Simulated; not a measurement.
# K2ZrO2: a trial structure relaxed, part 2 of 3

Where does this trial cell of K2ZrO2 go when cell and atoms are let free?

DFT PBE, scalar-relativistic, plane waves, PAW. Earlier steps stand in the parts before.

**3. Rough relaxation on the coarse mesh**

input.yaml reads:

```yaml
crystal:
  lattice:
    - [5.21757403, 0.0, 0.0]
    - [-2.60878701, 4.51855165, 0.0]
    - [0.0, 0.0, 5.09570739]
  atoms:
    - { symbol: K, position: [0.33333333, 0.66666667, 0.5] }
    - { symbol: K, position: [0.66666667, 0.33333333, 0.5] }
    - { symbol: Zr, position: [0.0, 0.0, 0.0] }
    - { symbol: O, position: [0.0, 0.0, 0.36221214] }
    - { symbol: O, position: [0.0, 0.0, 0.63778786] }
basis:
  ecutwfc: 420
kpoints:
  mp_grid: { grid: [6, 6, 4] }
hamiltonian:
  xc: pbe
scf:
  occupations: { method: gaussian, width: 0.1 }
  lower_state_search: "off"
output:
  forces: true
  stress: true
  eigenvalues: true
relax:
  adjacent_minimum: "off"
  f_tol: 0.04
  max_steps: 70
  cell: { stress_tol: 0.4 }
```

Run with:

```console
dft run input.yaml --threads 1 --pin off --max-ram 2560MiB --backend cpu --events-out ev --progress --plain --runs-dir out
```

Standard output:

```text
Warning: RAYON_NUM_THREADS=1 ignored (pool sized by the plan → 1); use --threads N
Engine: dft, x86_64-unknown-linux-gnu
Pseudopotentials: kind: paw
Pseudopotential: K, paw, valence charge 9, recommended cutoff 420 eV (normal), K.paw
Pseudopotential: Zr, paw, valence charge 12, recommended cutoff 420 eV (normal), Zr.paw
Pseudopotential: O, paw, valence charge 6, recommended cutoff 420 eV (normal), O.paw
Functional definition: PBE
  parameter kappa = 0.804
  parameter beta = 0.06672455060314922
  exchange = pbe_x(kappa = kappa, mu = beta*pi^2/3)
  correlation = pbe_c(beta = beta)
Crystal: 5 atoms, lattice volume = 120.136 Å³
Basis set: ecut = 420 eV, 2363 PW (Γ), exchange–correlation on 72×72×72 points (8 copies of the dense FFT grid, shifted against one another)
Bands: 26, of which v1, the nominal top of the filled ones, is band 21 counted from 1 (20 counted from 0)
Symmetry: 24 space group operations
Space group: P6/mmm (ITA 191), of the structure as read, at distance tolerance 4.9e-5 Å
k-points: 21 of 144
Non-local potential: K, projectors of the file, l = 0: 3, l = 1: 2, l = 2: 2
Non-local potential: Zr, projectors of the file, l = 0: 3, l = 1: 2, l = 2: 2, l = 3: 2
Non-local potential: O, projectors of the file, l = 0: 2, l = 1: 2, l = 2: 1
PAW form: soft (Blöchl's): semilocal exchange-correlation on the pseudo side does not see the compensation charge
PAW one-centre angular grid: K, 110 points (default); XC on 64 Gauss nodes
PAW one-centre angular grid: Zr, 590 points (default); XC on 64 Gauss nodes
PAW one-centre angular grid: O, 110 points (default); XC on 64 Gauss nodes
Initial density: superposition of atomic densities (neutral atoms: chi_scale 0, normalization atom), corrected by the library's trained network
Initial wavefunctions: pseudopotential atomic-orbital guess
Functional: x = pbe(κ = 0.804, μ = 0.2195149727645171), c = pbe(β = 0.06672455060314922)
SCF iter   1: F=—  HF=-8390.296871 eV  |F-HF|=—  |Δ(HF+E_count)|=         —  Δρ=1.12e-2  dr2=1.57e-1  ethr=1.77e-3  ⟨swp⟩=7.2  Hψ=2762  notcnv=0
preconditioner: auto → Kerker (q_TF=auto, 2.290 Å⁻¹)  [metal: Δε(μ)=0.041 eV  Ē_g=12.157 eV  σ=0.100 eV  W_gap=0.23  n_scr=20 (ndim 8)  ℏωp=17.4 eV  f_vac=0.000  D(μ)=3.88/eV (n_scr^D=26)]
SCF iter   2: F=—  HF=-8390.268589 eV  |F-HF|=—  |Δ(HF+E_count)|=   2.83e-2  Δρ=5.72e-3  dr2=3.95e-2  ethr=3.75e-4  ⟨swp⟩=1.1  Hψ=720  notcnv=0  defer=1
SCF iter   3: F=—  HF=-8390.260843 eV  |F-HF|=—  |Δ(HF+E_count)|=   7.75e-3  Δρ=2.10e-3  dr2=6.02e-3  ethr=9.41e-5  ⟨swp⟩=2.0  Hψ=811  notcnv=0  defer=1
SCF iter   4: F=—  HF=-8390.260298 eV  |F-HF|=—  |Δ(HF+E_count)|=   5.46e-4  Δρ=5.05e-4  dr2=5.10e-4  ethr=1.43e-5  ⟨swp⟩=2.0  Hψ=566  notcnv=0  defer=1
SCF iter   5: F=—  HF=-8390.260230 eV  |F-HF|=—  |Δ(HF+E_count)|=   6.71e-5  Δρ=1.72e-4  dr2=1.15e-4  ethr=1.21e-6  ⟨swp⟩=2.2  Hψ=697  notcnv=0  defer=1
SCF iter   6: F=—  HF=-8390.260192 eV  |F-HF|=—  |Δ(HF+E_count)|=   3.83e-5  Δρ=6.27e-5  dr2=7.24e-6  ethr=2.74e-7  ⟨swp⟩=2.3  Hψ=711  notcnv=0  defer=1
SCF iter   7: F=—  HF=-8390.259686 eV  |F-HF|=—  |Δ(HF+E_count)|=   5.06e-4  Δρ=2.08e-5  dr2=5.38e-7  ethr=1.72e-8  ⟨swp⟩=2.0  Hψ=975  notcnv=0  defer=4
SCF iter   8: F=—  HF=-8390.259686 eV  |F-HF|=—  |Δ(HF+E_count)|=   2.85e-7  Δρ=8.62e-6  dr2=1.05e-7  ethr=2.38e-10  ⟨swp⟩=6.7  Hψ=2492  notcnv=0
SCF iter   9: F=-8390.259686 eV  HF=-8390.259686 eV  |F-HF|=2.09e-9  |Δ(HF+E_count)|=   1.25e-8  Δρ=1.57e-6  dr2=6.04e-9  ethr=2.38e-10  ⟨swp⟩=3.8  Hψ=1644  notcnv=0
SCF 1 converged in 9 iterations: F = -8390.259686 eV  dr2 = 6.04e-9
relax step   1: F+E_penalty+E_count = -8390.25968637 eV  Δ(F+E_penalty+E_count) = +0.000e0 eV  max|allowed force component| = 9.574e-1 eV/Å  Δτ_max = 0.0000 Å  P = +9.744 GPa  Ω = 120.136 Å³  (9 SCF iters, dr2 threshold 1.00e-7 eV, accepted)
Crystal: 5 atoms, lattice volume = 133.843 Å³
Basis set: ecut = 420 eV, 2579 PW (Γ), exchange–correlation on 72×72×72 points (8 copies of the dense FFT grid, shifted against one another)
Initial density: handed on by an earlier stage of this run
Initial wavefunctions: those handed on with the density
SCF iter   1: F=—  HF=-8391.183802 eV  |F-HF|=—  |Δ(HF+E_count)|=         —  Δρ=2.58e-2  dr2=1.53e0  ethr=3.10e-3  ⟨swp⟩=7.7  Hψ=2315  notcnv=0  defer=1
preconditioner: auto → Kerker (q_TF=auto, 2.249 Å⁻¹)  [metal: Δε(μ)=0.019 eV  Ē_g=6.645 eV  σ=0.100 eV  W_gap=0.10  n_scr=20 (ndim 8)  ℏωp=12.0 eV  f_vac=0.000  D(μ)=6.78/eV (n_scr^D=70)]
SCF iter   2: F=—  HF=-8391.023954 eV  |F-HF|=—  |Δ(HF+E_count)|=   1.60e-1  Δρ=1.14e-2  dr2=4.86e-1  ethr=3.10e-3  ⟨swp⟩=1.5  Hψ=725  notcnv=0
SCF iter   3: F=—  HF=-8390.934363 eV  |F-HF|=—  |Δ(HF+E_count)|=   8.96e-2  Δρ=4.79e-3  dr2=1.05e-1  ethr=1.16e-3  ⟨swp⟩=2.3  Hψ=664  notcnv=0  defer=3
SCF iter   4: F=—  HF=-8390.909763 eV  |F-HF|=—  |Δ(HF+E_count)|=   2.46e-2  Δρ=1.72e-3  dr2=8.12e-3  ethr=2.51e-4  ⟨swp⟩=2.4  Hψ=827  notcnv=0  defer=2
SCF iter   5: F=—  HF=-8390.908078 eV  |F-HF|=—  |Δ(HF+E_count)|=   1.68e-3  Δρ=7.53e-4  dr2=1.53e-3  ethr=1.93e-5  ⟨swp⟩=2.0  Hψ=699  notcnv=0  defer=2
SCF iter   6: F=—  HF=-8390.907810 eV  |F-HF|=—  |Δ(HF+E_count)|=   2.69e-4  Δρ=2.18e-4  dr2=1.30e-4  ethr=3.64e-6  ⟨swp⟩=2.0  Hψ=674  notcnv=0  defer=2
SCF iter   7: F=—  HF=-8390.907201 eV  |F-HF|=—  |Δ(HF+E_count)|=   6.08e-4  Δρ=6.91e-5  dr2=2.12e-5  ethr=3.10e-7  ⟨swp⟩=2.2  Hψ=739  notcnv=0  defer=2
SCF iter   8: F=—  HF=-8390.907196 eV  |F-HF|=—  |Δ(HF+E_count)|=   5.21e-6  Δρ=2.64e-5  dr2=2.27e-6  ethr=5.05e-8  ⟨swp⟩=2.8  Hψ=838  notcnv=0  defer=2
SCF iter   9: F=-8390.907196 eV  HF=-8390.907196 eV  |F-HF|=2.43e-8  |Δ(HF+E_count)|=   2.34e-7  Δρ=8.57e-6  dr2=1.55e-7  ethr=1.19e-9  ⟨swp⟩=7.2  Hψ=2206  notcnv=0
SCF 2 converged in 9 iterations: F = -8390.907196 eV  dr2 = 1.55e-7
relax step   2: F+E_penalty+E_count = -8390.90719558 eV  Δ(F+E_penalty+E_count) = -6.475e-1 eV  max|allowed force component| = 3.716e0 eV/Å  Δτ_max = 0.0006 Å  P = +2.934 GPa  Ω = 133.843 Å³  energy of the carried Pulay correction = -1.751e-2 eV  (9 SCF iters, dr2 threshold 5.00e-7 eV, accepted)
Crystal: 5 atoms, lattice volume = 140.244 Å³
Basis set: ecut = 420 eV, 2737 PW (Γ), exchange–correlation on 72×72×72 points (8 copies of the dense FFT grid, shifted against one another)
SCF iter   1: F=—  HF=-8394.234163 eV  |F-HF|=—  |Δ(HF+E_count)|=         —  Δρ=7.91e-2  dr2=1.27e1  ethr=3.10e-3  ⟨swp⟩=6.9  Hψ=2467  notcnv=0
preconditioner: auto → Kerker (q_TF=auto, 2.232 Å⁻¹)  [metal: Δε(μ)=0.081 eV  Ē_g=6.327 eV  σ=0.100 eV  W_gap=0.43  n_scr=20 (ndim 8)  ℏωp=11.7 eV  f_vac=0.000  D(μ)=1.45/eV (n_scr^D=8)]
SCF iter   2: F=—  HF=-8392.994077 eV  |F-HF|=—  |Δ(HF+E_count)|=    1.24e0  Δρ=8.00e-2  dr2=7.88e0  ethr=3.10e-3  ⟨swp⟩=3.2  Hψ=1265  notcnv=0  defer=2
SCF iter   3: F=—  HF=-8392.464807 eV  |F-HF|=—  |Δ(HF+E_count)|=   5.29e-1  Δρ=2.18e-2  dr2=1.26e0  ethr=3.10e-3  ⟨swp⟩=2.7  Hψ=1135  notcnv=0  defer=2
SCF iter   4: F=—  HF=-8392.167926 eV  |F-HF|=—  |Δ(HF+E_count)|=   2.97e-1  Δρ=3.18e-2  dr2=1.53e0  ethr=3.00e-3  ⟨swp⟩=2.1  Hψ=944  notcnv=0  defer=1
SCF iter   5: F=—  HF=-8392.105789 eV  |F-HF|=—  |Δ(HF+E_count)|=   6.21e-2  Δρ=6.84e-3  dr2=1.19e-1  ethr=3.00e-3  ⟨swp⟩=1.0  Hψ=602  notcnv=0  defer=1
SCF iter   6: F=—  HF=-8392.099321 eV  |F-HF|=—  |Δ(HF+E_count)|=   6.47e-3  Δρ=1.35e-2  dr2=2.19e-1  ethr=2.82e-4  ⟨swp⟩=1.4  Hψ=610  notcnv=0  defer=3
SCF iter   7: F=—  HF=-8392.090233 eV  |F-HF|=—  |Δ(HF+E_count)|=   9.09e-3  Δρ=7.30e-3  dr2=6.05e-2  ethr=2.82e-4  ⟨swp⟩=1.0  Hψ=574  notcnv=0  defer=3
SCF iter   8: F=—  HF=-8392.086024 eV  |F-HF|=—  |Δ(HF+E_count)|=   4.21e-3  Δρ=2.58e-3  dr2=6.77e-3  ethr=1.44e-4  ⟨swp⟩=1.0  Hψ=541  notcnv=0  defer=3
SCF iter   9: F=—  HF=-8392.085450 eV  |F-HF|=—  |Δ(HF+E_count)|=   5.74e-4  Δρ=8.65e-4  dr2=1.79e-3  ethr=1.61e-5  ⟨swp⟩=1.2  Hψ=546  notcnv=0  defer=3
SCF iter  10: F=—  HF=-8392.085350 eV  |F-HF|=—  |Δ(HF+E_count)|=   9.98e-5  Δρ=1.31e-4  dr2=2.30e-5  ethr=4.26e-6  ⟨swp⟩=1.0  Hψ=557  notcnv=0  defer=3
SCF iter  11: F=—  HF=-8392.084978 eV  |F-HF|=—  |Δ(HF+E_count)|=   3.72e-4  Δρ=1.33e-4  dr2=2.12e-5  ethr=5.47e-8  ⟨swp⟩=2.0  Hψ=933  notcnv=0  defer=4
SCF iter  12: F=—  HF=-8392.084977 eV  |F-HF|=—  |Δ(HF+E_count)|=   1.85e-6  Δρ=1.75e-5  dr2=5.08e-7  ethr=5.05e-8  ⟨swp⟩=1.4  Hψ=549  notcnv=0  defer=4
SCF iter  13: F=-8392.084976 eV  HF=-8392.084976 eV  |F-HF|=6.29e-8  |Δ(HF+E_count)|=   8.38e-8  Δρ=6.94e-6  dr2=9.01e-8  ethr=1.19e-9  ⟨swp⟩=7.0  Hψ=2103  notcnv=0
SCF 3 converged in 13 iterations: F = -8392.084976 eV  dr2 = 9.01e-8
relax step   3: F+E_penalty+E_count = -8392.08497636 eV  Δ(F+E_penalty+E_count) = -1.178e0 eV  max|allowed force component| = 3.626e0 eV/Å  Δτ_max = 0.1100 Å  P = +2.462 GPa  Ω = 140.244 Å³  energy of the carried Pulay correction = -2.506e-2 eV  (13 SCF iters, dr2 threshold 5.00e-7 eV, accepted)
[... from here on, the SCF cycles and remarks between the steps are left out ...]
relax step   4: F+E_penalty+E_count = -8392.79000110 eV  Δ(F+E_penalty+E_count) = -7.050e-1 eV  max|allowed force component| = 3.517e0 eV/Å  Δτ_max = 0.1614 Å  P = +4.945 GPa  Ω = 144.895 Å³  energy of the carried Pulay correction = -3.031e-2 eV  (12 SCF iters, dr2 threshold 5.00e-7 eV, accepted)
relax step   5: F+E_penalty+E_count = -8393.52919627 eV  Δ(F+E_penalty+E_count) = -7.392e-1 eV  max|allowed force component| = 4.026e-1 eV/Å  Δτ_max = 0.0156 Å  P = -0.482 GPa  Ω = 145.058 Å³  energy of the carried Pulay correction = -3.050e-2 eV  (10 SCF iters, dr2 threshold 5.00e-7 eV, accepted)
relax step   6: F+E_penalty+E_count = -8394.09796694 eV  Δ(F+E_penalty+E_count) = -5.688e-1 eV  max|allowed force component| = 4.611e-1 eV/Å  Δτ_max = 0.0413 Å  P = -1.860 GPa  Ω = 136.978 Å³  energy of the carried Pulay correction = -2.125e-2 eV  (6 SCF iters, dr2 threshold 5.00e-7 eV, accepted)
relax step   7: F+E_penalty+E_count = -8394.40760738 eV  Δ(F+E_penalty+E_count) = -3.096e-1 eV  max|allowed force component| = 3.347e-2 eV/Å  Δτ_max = 0.0292 Å  P = -1.417 GPa  Ω = 126.263 Å³  energy of the carried Pulay correction = -8.066e-3 eV  (6 SCF iters, dr2 threshold 5.00e-7 eV, accepted)
relax step   8: F+E_penalty+E_count = -8394.48875121 eV  Δ(F+E_penalty+E_count) = -8.114e-2 eV  max|allowed force component| = 6.657e-2 eV/Å  Δτ_max = 0.0075 Å  P = +0.633 GPa  Ω = 114.103 Å³  energy of the carried Pulay correction = +8.355e-3 eV  (6 SCF iters, dr2 threshold 5.00e-7 eV, accepted)
relax step   9: F+E_penalty+E_count = -8394.49458954 eV  Δ(F+E_penalty+E_count) = -5.838e-3 eV  max|allowed force component| = 1.187e-2 eV/Å  Δτ_max = 0.0044 Å  P = -0.170 GPa  Ω = 117.791 Å³  energy of the carried Pulay correction = +3.197e-3 eV  (6 SCF iters, dr2 threshold 5.00e-7 eV, accepted)
relax step  10: F+E_penalty+E_count = -8394.77699180 eV  Δ(F+E_penalty+E_count) = -2.824e-1 eV  max|allowed force component| = 2.488e-1 eV/Å  Δτ_max = 0.0000 Å  P = +2.007 GPa  Ω = 117.791 Å³  stress off target by 6.01e0 GPa  SCF on the basis re-selected at this cell (its energy is not comparable with the rows above)  (6 SCF iters)
relax step  11: F+E_penalty+E_count = -8394.81980862 eV  Δ(F+E_penalty+E_count) = -4.282e-2 eV  max|allowed force component| = 3.839e-1 eV/Å  Δτ_max = 0.0230 Å  P = +1.128 GPa  Ω = 119.108 Å³  energy of the carried Pulay correction = -2.572e-3 eV  (6 SCF iters, dr2 threshold 5.00e-7 eV, accepted)
relax step  12: F+E_penalty+E_count = -8394.82865890 eV  Δ(F+E_penalty+E_count) = -8.850e-3 eV  max|allowed force component| = 8.678e-2 eV/Å  Δτ_max = 0.0002 Å  P = -0.134 GPa  Ω = 120.360 Å³  energy of the carried Pulay correction = -4.664e-3 eV  (6 SCF iters, dr2 threshold 5.00e-7 eV, accepted)
relax step  13: F+E_penalty+E_count = -8394.82898907 eV  Δ(F+E_penalty+E_count) = -3.302e-4 eV  max|allowed force component| = 3.469e-3 eV/Å  Δτ_max = 0.0017 Å  P = -0.005 GPa  Ω = 120.311 Å³  energy of the carried Pulay correction = -4.585e-3 eV  (6 SCF iters, dr2 threshold 4.71e-7 eV, accepted)
iter 1 solved again at ethr=2.17e-7 eV; its pass at ethr=3.10e-3 eV (dr2=9.13e-5 eV) is discarded
SCF iter   1: F=—  HF=-8394.835598 eV  |F-HF|=—  |Δ(HF+E_count)|=         —  Δρ=2.27e-4  dr2=7.84e-6  ethr=2.17e-7  ⟨swp⟩=2.8  Hψ=4132  notcnv=0
SCF iter   2: F=—  HF=-8394.835322 eV  |F-HF|=—  |Δ(HF+E_count)|=   2.76e-4  Δρ=1.13e-4  dr2=1.81e-6  ethr=1.87e-8  ⟨swp⟩=2.0  Hψ=961  notcnv=0
SCF iter   3: F=—  HF=-8394.835356 eV  |F-HF|=—  |Δ(HF+E_count)|=   3.41e-5  Δρ=2.39e-5  dr2=7.85e-8  ethr=4.32e-9  ⟨swp⟩=2.0  Hψ=842  notcnv=0
iter 4 did not close the SCF: its close was put off for the readings that it lacked (scf_convergence_deferred on its scf_iter line)
SCF iter   4: F=-8394.835357 eV  HF=-8394.835357 eV  |F-HF|=3.11e-9  |Δ(HF+E_count)|=   1.17e-6  Δρ=9.50e-7  dr2=4.39e-10  ethr=1.87e-10  ⟨swp⟩=2.0  Hψ=909  notcnv=0
iter 5 did not close the SCF: its close was put off for the readings that it lacked (scf_convergence_deferred on its scf_iter line)
SCF iter   5: F=-8394.835357 eV  HF=-8394.835357 eV  |F-HF|=2.36e-11  |Δ(HF+E_count)|=   3.17e-9  Δρ=1.60e-7  dr2=3.91e-11  ethr=1.05e-12  ⟨swp⟩=2.0  Hψ=989  notcnv=0
SCF iter   6: F=-8394.835357 eV  HF=-8394.835357 eV  |F-HF|=1.82e-12  |Δ(HF+E_count)|=  2.55e-11  Δρ=5.22e-8  dr2=3.16e-12  ethr=1.00e-12  ⟨swp⟩=2.1  Hψ=1287  notcnv=0
SCF 14 converged in 6 iterations: F = -8394.835357 eV  dr2 = 3.16e-12
relax step  14: F+E_penalty+E_count = -8394.83535714 eV  Δ(F+E_penalty+E_count) = -6.368e-3 eV  max|allowed force component| = 6.332e-3 eV/Å  Δτ_max = 0.0000 Å  P = +0.069 GPa  Ω = 120.311 Å³  stress off target by 1.53e-1 GPa  SCF on the basis re-selected at this cell (its energy is not comparable with the rows above)  (6 SCF iters)
basis re-selected at this cell: Δ(F+E_penalty+E_count) = -6.368e-3 eV, ΔP = +0.074 GPa vs the last step (what re-selecting the basis moved, of the pressure what is left beyond the Pulay correction that the steps carried, after the strain that the cell walked since its last selection, with what the two solves' SCF thresholds leave and, on support functions, any second-order correction that the steps lacked; it is no measure of the basis error at this ecutwfc). This SCF's stress stands 1.53e-1 GPa from its target on what of the cell is left free (relax.cell.stress_tol is 4.00e-1 GPa) and its largest allowed force component is 6.33e-3 eV/Å (relax.f_tol is 4.00e-2 eV/Å): within both
SCF converged after 6 iterations
Free energy (F): -8394.835357 eV
Harris-Foulkes:  -8394.835357 eV  (|F-HF|=1.82e-12)
Internal energy: -8394.825675 eV  (E = F + TS)
E sigma→0 (E₀):  -8394.830516 eV
Entropy (-TS):   -0.009682 eV (-1.936 meV/atom)
Fermi energy:    6.350668 eV
--- Per-component energies (eV) ---
  E_band       = -428.020949
  E_kinetic    = 1188.311254
  E_local      = -3165.386408  (includes V_loc(G=0)·N_el)
  E_nonlocal   = 199.382566
  E_hartree    = 1132.470395
  E_xc         = -578.743255
  E_vxc        = -707.712738  (∫ρ·V_xc dr)
  E_paw        = -4832.297546  (= ΣΔE_a)
  E_vpaw       = -207.561238  (= ΣTr[D̂ρ^β])
  E_aug_tail   = 0.004791  (compensation charges beyond the density's cutoff)
  E_ewald      = -2338.567472
  E_smearing   = -0.009682  (= −TS)
  E_closure    = 0.000000  (closes the sum)
  Σ components = -8394.835357   (vs F -8394.835357, Δ=0.00e0)
--- Forces (eV/Å), atoms counted from 1 ---
  atom   1  K     -0.00000000     0.00000000    -0.00000000
  atom   2  K      0.00000000    -0.00000000     0.00000000
  atom   3  Zr     0.00000000    -0.00000000     0.00000000
  atom   4  O      0.00000000    -0.00000000    -0.00633243
  atom   5  O     -0.00000000     0.00000000     0.00633243
  max |Σ_I F_I| component: 5.78e-19 eV/Å
--- Stress (GPa, compression-positive) ---
        0.027326      -0.000000      -0.000000
       -0.000000       0.027326       0.000000
       -0.000000       0.000000       0.153078
  P = ⅓ Tr σ = 0.0692 GPa (0.692 kbar)
--- Band table (eV; the first three rows and the last of 21) ---
  k-point 0: bands = ["-43.5739", "-26.2444", "-25.2112", "-21.7294", "-21.6914", "-21.6914", "-11.4503", "-10.4339", "-10.3496", "-10.3496", "-9.2098", "-8.6537", "-8.3113", "-8.3113", "1.4631", "2.7415", "2.7415", "3.3045", "3.3045", "3.9155", "5.0009", "6.7434", "6.7434", "9.3874", "9.5125", "9.5125"]
  k-point 1: bands = ["-43.5739", "-26.2445", "-25.2112", "-21.7295", "-21.6914", "-21.6914", "-11.4085", "-10.4416", "-10.3496", "-10.3496", "-9.2762", "-8.6538", "-8.3115", "-8.3115", "1.8825", "2.6586", "2.6586", "3.4244", "3.4244", "4.0132", "4.3952", "6.7187", "6.7187", "8.3563", "9.3538", "9.3538"]
  k-point 2: bands = ["-43.5739", "-26.2446", "-25.2112", "-21.7296", "-21.6914", "-21.6914", "-11.3638", "-10.4508", "-10.3496", "-10.3496", "-9.3435", "-8.6539", "-8.3116", "-8.3116", "2.5957", "2.5957", "2.6848", "3.4213", "3.5252", "3.5252", "4.1297", "6.6947", "6.6947", "7.8166", "9.2052", "9.2052"]
  k-point 20: bands = ["-43.5733", "-25.7524", "-25.7524", "-21.7284", "-21.7010", "-21.7010", "-11.2491", "-11.1609", "-9.9369", "-9.3131", "-9.3131", "-9.0875", "-9.0875", "-7.8359", "2.3757", "2.3757", "2.6488", "3.2623", "3.2623", "3.5383", "6.5291", "6.5291", "7.6992", "8.9999", "8.9999", "9.6054"]
--- Relaxed structure (12 steps of the walk, 12 accepted, 2 SCFs on fresh bases) ---
  F+E_penalty+E_count = -8394.83535714 eV   max|allowed force component| = 6.332e-3 eV/Å   (the final SCF, on the basis selected at the relaxed cell)
  cell:  # Å, volume = 120.3106 Å³
    - [4.557969393634566, -2.5218088472059428e-9, 1.7943600254153284e-17]
    - [-2.2789846946333325, 3.9473172858203927, -8.971800118478969e-18]
    - [1.7524492408605732e-17, 1.7403191650555663e-33, 6.686985237554505]
  atoms:
    - { symbol: K, position: [0.33333333333333337, 0.6666666666666667, 0.49999999999999994] }
    - { symbol: K, position: [0.6666666666666667, 0.33333333333333337, 0.49999999999999994] }
    - { symbol: Zr, position: [7.341367924676226e-36, 1.2573704519900073e-34, -6.80856785215372e-20] }
    - { symbol: O, position: [-1.2582819114052277e-18, -8.038742093984288e-28, 0.29258426969051643] }
    - { symbol: O, position: [1.2582819114052292e-18, 8.0387446176049375e-28, 0.7074157303094835] }
```

Wall time 62 s (1 thread of Intel Xeon Platinum 8259CL at 2.50GHz (Skylake/Cascade Lake), shared host); peak memory 0.47 GiB.

Relaxation path:

| step | energy from step 1 (eV/cell) | largest force component (eV/Å) | pressure (GPa) | volume (Å³) |
| --- | --- | --- | --- | --- |
| 1 | 0.0000 | 0.9574 | 9.74 | 120.14 |
| 2 | -0.6475 | 3.7160 | 2.93 | 133.84 |
| 3 | -1.8253 | 3.6259 | 2.46 | 140.24 |
| 4 | -2.5303 | 3.5165 | 4.95 | 144.89 |
| 5 | -3.2695 | 0.4026 | -0.48 | 145.06 |
| 6 | -3.8383 | 0.4611 | -1.86 | 136.98 |
| 7 | -4.1479 | 0.0335 | -1.42 | 126.26 |
| 8 | -4.2291 | 0.0666 | 0.63 | 114.10 |
| 9 | -4.2349 | 0.0119 | -0.17 | 117.79 |
| 10 | -4.5173 | 0.2488 | 2.01 | 117.79 |
| 11 | -4.5601 | 0.3839 | 1.13 | 119.11 |
| 12 | -4.5690 | 0.0868 | -0.13 | 120.36 |
| 13 | -4.5693 | 0.0035 | 0.00 | 120.31 |
| 14 | -4.5757 | 0.0063 | 0.07 | 120.31 |

Step 1 is the start. Steps 10, 14 each repeat the geometry before them on a plane-wave basis chosen anew, so the energy can jump there without any move.

|  | before | after | change |
| --- | --- | --- | --- |
| a (Å) | 5.218 | 4.558 | -12.6 % |
| b (Å) | 5.218 | 4.558 | -12.6 % |
| c (Å) | 5.096 | 6.687 | +31.2 % |
| volume (Å³/atom) | 24.03 | 24.06 | +0.1 % |
| shortest distance (Å) | 1.404 | 1.957 | +39.3 % |
| space group (0.01 Å) | P6/mmm | P6/mmm | same |

The run keeps the 24 symmetry operations of the start, so it could not have lowered the symmetry.

**4. Spin check on a coarse mesh**

input.yaml reads:

```yaml
crystal:
  lattice:
    - [4.5579693936, 0.0, 0.0]
    - [-2.2789846968, 3.9473172846, 0.0]
    - [0.0, 0.0, 6.6869852376]
  atoms:
    - { symbol: K, position: [0.3333333333, 0.6666666667, 0.5] }
    - { symbol: K, position: [0.6666666667, 0.3333333333, 0.5] }
    - { symbol: Zr, position: [0.0, 0.0, 0.0], spin: 1.0 }
    - { symbol: O, position: [0.0, 0.0, 0.2925842697] }
    - { symbol: O, position: [0.0, 0.0, 0.7074157303] }
basis:
  ecutwfc: 420
kpoints:
  mp_grid: { grid: [6, 6, 4] }
hamiltonian:
  xc: pbe
scf:
  occupations: { method: gaussian, width: 0.1 }
  lower_state_search: "off"
output:
  forces: true
  stress: true
  eigenvalues: true
  populations: true
magnetization:
  spin_polarized: true
```

Run with:

```console
dft run input.yaml --threads 1 --pin off --max-ram 2560MiB --backend cpu --events-out ev --progress --plain --runs-dir out
```

Standard output, shortened:

```text
[...]
SCF converged after 18 iterations
Magnetization: 0.0000 μB (21.0000 up, 21.0000 down)
Absolute magnetization: 0.0000 μB (∫|ρ↑−ρ↓|, with the PAW one-centre terms)
Spin contamination: 0.0000 ħ² per cell (⟨S²⟩ above its minimum at these occupations)
[...]
        0.000000       0.027345      -0.000000
        0.000000      -0.000000       0.153086
  P = ⅓ Tr σ = 0.0693 GPa (0.693 kbar)
--- Band table (eV; the first three rows and the last of 42) ---
[... band rows left out ...]
[...]
--- Löwdin populations: 5 sites ---
  site symbol       q [e]    m [muB]
     0      K      8.2221    -0.0000
     1      K      8.2221    -0.0000
     2     Zr     11.3818     0.0000
     3      O      6.9137    -0.0000
     4      O      6.9137    -0.0000
  spilling = 0.008254 (of n_electrons = 42.000000)
```

Wall time 15 s (1 thread of Intel Xeon Platinum 8259CL at 2.50GHz (Skylake/Cascade Lake), shared host); peak memory 0.49 GiB.

Per atom:

| atom | Löwdin electrons |
| --- | --- |
| K1 | 8.22 |
| K2 | 8.22 |
| Zr3 | 11.38 |
| O4 | 6.91 |
| O5 | 6.91 |

The Löwdin counts miss 0.35 of the 42 electrons, which the atomic orbitals do not span, so they are no charges.

The same cell is solved with trial moments on Zr. The largest site moment that stays is 0.00 μB and the cell's total 0.00 μB. The workflow keeps spin only above 0.25 μB on a site, so the next run goes without spin.

(Continued in part 3 of 3.)
